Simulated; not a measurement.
# Si37PO30 (Si(001) and SiO2 superlattice with one silicon nucleus raised by one): the cost of one run

Computed with an electronic-structure code (DFT PBE, scalar-relativistic, plane waves, PAW, and further levels as typed in the inputs, unless a step's input says otherwise).

### 1 The structure to begin with

The structure is triclinic, space group P1 (No. 1). Conventional cell: a = 7.680 Å, b = 7.680 Å, c = 19.781 Å, α = 90.10°, β = 100.53°, γ = 90.00°. Si (site symmetry 1) has 3 O at 1.63 to 1.65 Å as nearest neighbours. Si (site symmetry 1) is surrounded by 3 O at 1.61 to 1.66 Å. Si (site symmetry 1) has 2 O at 1.66 to 1.68 Å as nearest neighbours. Si (site symmetry 1) has 2 O at 1.65 to 1.68 Å as nearest neighbours. Si (site symmetry 1) is surrounded by 1 O at 1.69 Å. Si (site symmetry 1) is surrounded by 1 O at 1.68 Å. Si (site symmetry 1) is surrounded by 4 Si at 2.31 to 2.37 Å. Si (site symmetry 1) has 4 Si at 2.35 to 2.47 Å as nearest neighbours. Only part of the 68 independent sites is listed.

The input asks for a charge of +1 e on the cell.

As a file:

```cif
data_structure
_symmetry_space_group_name_H-M 'P 1'
_symmetry_Int_Tables_number 1
_cell_length_a 7.6800
_cell_length_b 7.6800
_cell_length_c 19.8688
_cell_angle_alpha 101.808
_cell_angle_beta 89.900
_cell_angle_gamma 90.000
_cell_volume 1147.11
loop_
_atom_site_label
_atom_site_type_symbol
_atom_site_fract_x
_atom_site_fract_y
_atom_site_fract_z
_atom_site_occupancy
Si1 Si 0.32791 0.23773 0.02510 1
Si2 Si 0.17093 0.76591 0.01972 1
Si3 Si 0.72913 0.24277 0.00579 1
Si4 Si 0.78569 0.71785 0.00811 1
Si5 Si 0.25094 0.51329 0.93864 1
Si6 Si 0.24659 0.02361 0.92735 1
Si7 Si 0.74874 0.44894 0.93219 1
Si8 Si 0.76505 0.95349 0.94051 1
Si9 Si 0.49848 0.44770 0.86536 1
Si10 Si 0.50710 0.92813 0.86948 1
Si11 Si 0.00180 0.43528 0.86525 1
Si12 Si 0.99543 0.96281 0.85834 1
Si13 Si 0.50293 0.65230 0.79154 1
Si14 Si 0.49241 0.15285 0.80110 1
Si15 Si 0.00509 0.66210 0.79928 1
Si16 Si 0.98920 0.16248 0.78522 1
Si17 Si 0.76049 0.62775 0.72517 1
Si18 Si 0.72885 0.11677 0.72264 1
Si19 Si 0.24541 0.60861 0.72472 1
Si20 Si 0.25460 0.12129 0.72408 1
Si21 Si 0.74652 0.82973 0.64804 1
Si22 Si 0.74621 0.33894 0.65918 1
Si23 Si 0.24790 0.83113 0.66048 1
Si24 Si 0.25204 0.32522 0.64750 1
Si25 Si 0.01256 0.83990 0.58649 1
Si26 Si 0.98503 0.25049 0.58649 1
Si27 Si 0.48247 0.75095 0.58564 1
Si28 Si 0.51387 0.34260 0.58402 1
O1 O 0.27598 0.43316 0.01097 1
O2 O 0.12823 0.92321 0.97956 1
Si29 Si 0.01885 0.29156 0.12251 1
P1 P 0.48686 0.79970 0.12163 1
Si30 Si 0.24761 0.59565 0.21083 1
Si31 Si 0.74813 0.09344 0.20780 1
Si32 Si 0.49913 0.39030 0.29718 1
Si33 Si 0.99797 0.89371 0.29751 1
Si34 Si 0.74860 0.68811 0.38534 1
Si35 Si 0.24824 0.18926 0.38542 1
Si36 Si 0.99936 0.48582 0.47331 1
Si37 Si 0.49798 0.98664 0.47291 1
O3 O 0.08436 0.48197 0.16927 1
O4 O 0.90858 0.16393 0.16462 1
O5 O 0.58801 0.97540 0.16543 1
O6 O 0.41033 0.66309 0.16803 1
O7 O 0.34262 0.46467 0.25490 1
O8 O 0.15413 0.77522 0.25435 1
O9 O 0.84486 0.96515 0.25265 1
O10 O 0.65102 0.27064 0.25155 1
O11 O 0.59656 0.56708 0.34112 1
O12 O 0.40466 0.25892 0.34162 1
O13 O 0.09251 0.07224 0.34177 1
O14 O 0.90218 0.76272 0.34171 1
O15 O 0.84121 0.55007 0.42839 1
O16 O 0.65434 0.87148 0.42791 1
O17 O 0.33853 0.04979 0.42836 1
O18 O 0.15775 0.37483 0.42801 1
O19 O 0.20352 0.20359 0.08911 1
O20 O 0.88308 0.32050 0.06221 1
O21 O 0.63174 0.70822 0.06533 1
O22 O 0.31471 0.84385 0.07935 1
O23 O 0.53653 0.24071 0.04578 1
O24 O 0.97610 0.72837 0.04988 1
O25 O 0.06318 0.67323 0.52213 1
O26 O 0.93577 0.34960 0.52211 1
O27 O 0.99984 0.03020 0.55801 1
O28 O 0.56576 0.17480 0.52018 1
O29 O 0.43204 0.85478 0.52291 1
O30 O 0.49557 0.53145 0.55494 1
```

### 2 Single point: Si37PO30 interface cell, no spin, charge +1

File input.yaml:

```yaml
crystal:
  lattice:
    - [7.67999694, 3.523e-05, 0.00685155]
    - [3.523e-05, 7.6795939, -0.07897777]
    - [0.01731342, -3.86552167, 19.48918547]
  atoms:
    - { symbol: Si, position: [0.32791034, 0.23773037, 0.02509988] }
    - { symbol: Si, position: [0.17093296, 0.76591163, 0.01972326] }
    - { symbol: Si, position: [0.7291293, 0.24277068, 0.00579209] }
    - { symbol: Si, position: [0.7856863, 0.71785357, 0.00810658] }
    - { symbol: Si, position: [0.25093781, 0.51328966, 0.93863909] }
    - { symbol: Si, position: [0.24658744, 0.02360598, 0.92735089] }
    - { symbol: Si, position: [0.74873961, 0.44893645, 0.93219154] }
    - { symbol: Si, position: [0.76504806, 0.95348531, 0.94050564] }
    - { symbol: Si, position: [0.49847593, 0.44770386, 0.86536053] }
    - { symbol: Si, position: [0.50710086, 0.92812827, 0.86947878] }
    - { symbol: Si, position: [0.00179745, 0.43527571, 0.86525168] }
    - { symbol: Si, position: [0.99543312, 0.96281226, 0.85833719] }
    - { symbol: Si, position: [0.50292866, 0.65230391, 0.79153905] }
    - { symbol: Si, position: [0.49241346, 0.15285229, 0.80109834] }
    - { symbol: Si, position: [0.00509205, 0.66210466, 0.79927783] }
    - { symbol: Si, position: [0.98920013, 0.16248278, 0.78522289] }
    - { symbol: Si, position: [0.76048558, 0.62775249, 0.72516553] }
    - { symbol: Si, position: [0.72885228, 0.11676508, 0.72263813] }
    - { symbol: Si, position: [0.24541196, 0.60861492, 0.72471527] }
    - { symbol: Si, position: [0.25459637, 0.12129129, 0.72408246] }
    - { symbol: Si, position: [0.74652242, 0.82972878, 0.64803529] }
    - { symbol: Si, position: [0.74620615, 0.338942, 0.65918038] }
    - { symbol: Si, position: [0.24790076, 0.83112613, 0.66047952] }
    - { symbol: Si, position: [0.25204281, 0.32522138, 0.64749858] }
    - { symbol: Si, position: [0.0125601, 0.83990461, 0.58649046] }
    - { symbol: Si, position: [0.98503162, 0.2504935, 0.58649283] }
    - { symbol: Si, position: [0.48246938, 0.75094927, 0.58564343] }
    - { symbol: Si, position: [0.51387183, 0.3425979, 0.58402376] }
    - { symbol: O, position: [0.27597617, 0.4331614, 0.01096529] }
    - { symbol: O, position: [0.12823497, 0.92321212, 0.97955602] }
    - { symbol: Si, position: [0.01885018, 0.2915567, 0.1225097] }
    - { symbol: P, position: [0.4868627, 0.79969696, 0.12163252] }
    - { symbol: Si, position: [0.2476097, 0.59564915, 0.21082895] }
    - { symbol: Si, position: [0.74813421, 0.09344488, 0.20779649] }
    - { symbol: Si, position: [0.49913379, 0.39030457, 0.29718058] }
    - { symbol: Si, position: [0.99797284, 0.89371484, 0.29751119] }
    - { symbol: Si, position: [0.74859806, 0.68810797, 0.38533941] }
    - { symbol: Si, position: [0.24824353, 0.18926188, 0.38541566] }
    - { symbol: Si, position: [0.99936152, 0.48582375, 0.47331427] }
    - { symbol: Si, position: [0.49798329, 0.98664069, 0.47291067] }
    - { symbol: O, position: [0.0843556, 0.48196735, 0.16926785] }
    - { symbol: O, position: [0.90858166, 0.16392674, 0.16461992] }
    - { symbol: O, position: [0.5880144, 0.97540372, 0.16542902] }
    - { symbol: O, position: [0.41033219, 0.66309062, 0.16803043] }
    - { symbol: O, position: [0.34262355, 0.46466946, 0.25489809] }
    - { symbol: O, position: [0.15413421, 0.77521978, 0.25434967] }
    - { symbol: O, position: [0.84485754, 0.96514975, 0.25265131] }
    - { symbol: O, position: [0.65102368, 0.27063939, 0.25155111] }
    - { symbol: O, position: [0.59656216, 0.56708391, 0.34112271] }
    - { symbol: O, position: [0.40465929, 0.25892164, 0.34162478] }
    - { symbol: O, position: [0.09251262, 0.07223717, 0.34177131] }
    - { symbol: O, position: [0.90218128, 0.76271913, 0.34171259] }
    - { symbol: O, position: [0.84120589, 0.55007458, 0.42838656] }
    - { symbol: O, position: [0.65434191, 0.87147859, 0.42791416] }
    - { symbol: O, position: [0.33853478, 0.0497878, 0.42836424] }
    - { symbol: O, position: [0.15775298, 0.37482621, 0.42800766] }
    - { symbol: O, position: [0.20351683, 0.20358575, 0.08910763] }
    - { symbol: O, position: [0.88307679, 0.32049939, 0.06221132] }
    - { symbol: O, position: [0.63173705, 0.70822399, 0.06532649] }
    - { symbol: O, position: [0.31471222, 0.84385036, 0.07934891] }
    - { symbol: O, position: [0.53652739, 0.24071432, 0.04578072] }
    - { symbol: O, position: [0.97609774, 0.72836835, 0.04987736] }
    - { symbol: O, position: [0.06317642, 0.67323251, 0.52212503] }
    - { symbol: O, position: [0.93577478, 0.3495961, 0.52211379] }
    - { symbol: O, position: [0.9998354, 0.03020313, 0.55800789] }
    - { symbol: O, position: [0.56576276, 0.17480441, 0.52018493] }
    - { symbol: O, position: [0.43204394, 0.85478044, 0.52290867] }
    - { symbol: O, position: [0.49556578, 0.53144814, 0.55494105] }
total_charge: 1
scf:
  occupations: { method: gaussian, width: 0.02 }
output:
  forces: true
  stress: false
  eigenvalues: true
kpoints:
  mp_grid: { grid: [2, 2, 1] }
hamiltonian:
  xc: pbe
```

Started as:

```console
dft run input.yaml --threads 8 --pin off --max-ram 32768MiB --backend cpu --events-out ev --progress --plain --runs-dir out
```

What time and memory should one allow on 8 threads of Arm Neoverse V2, shared host?

About 16 s, with a peak of 5.1 GiB.
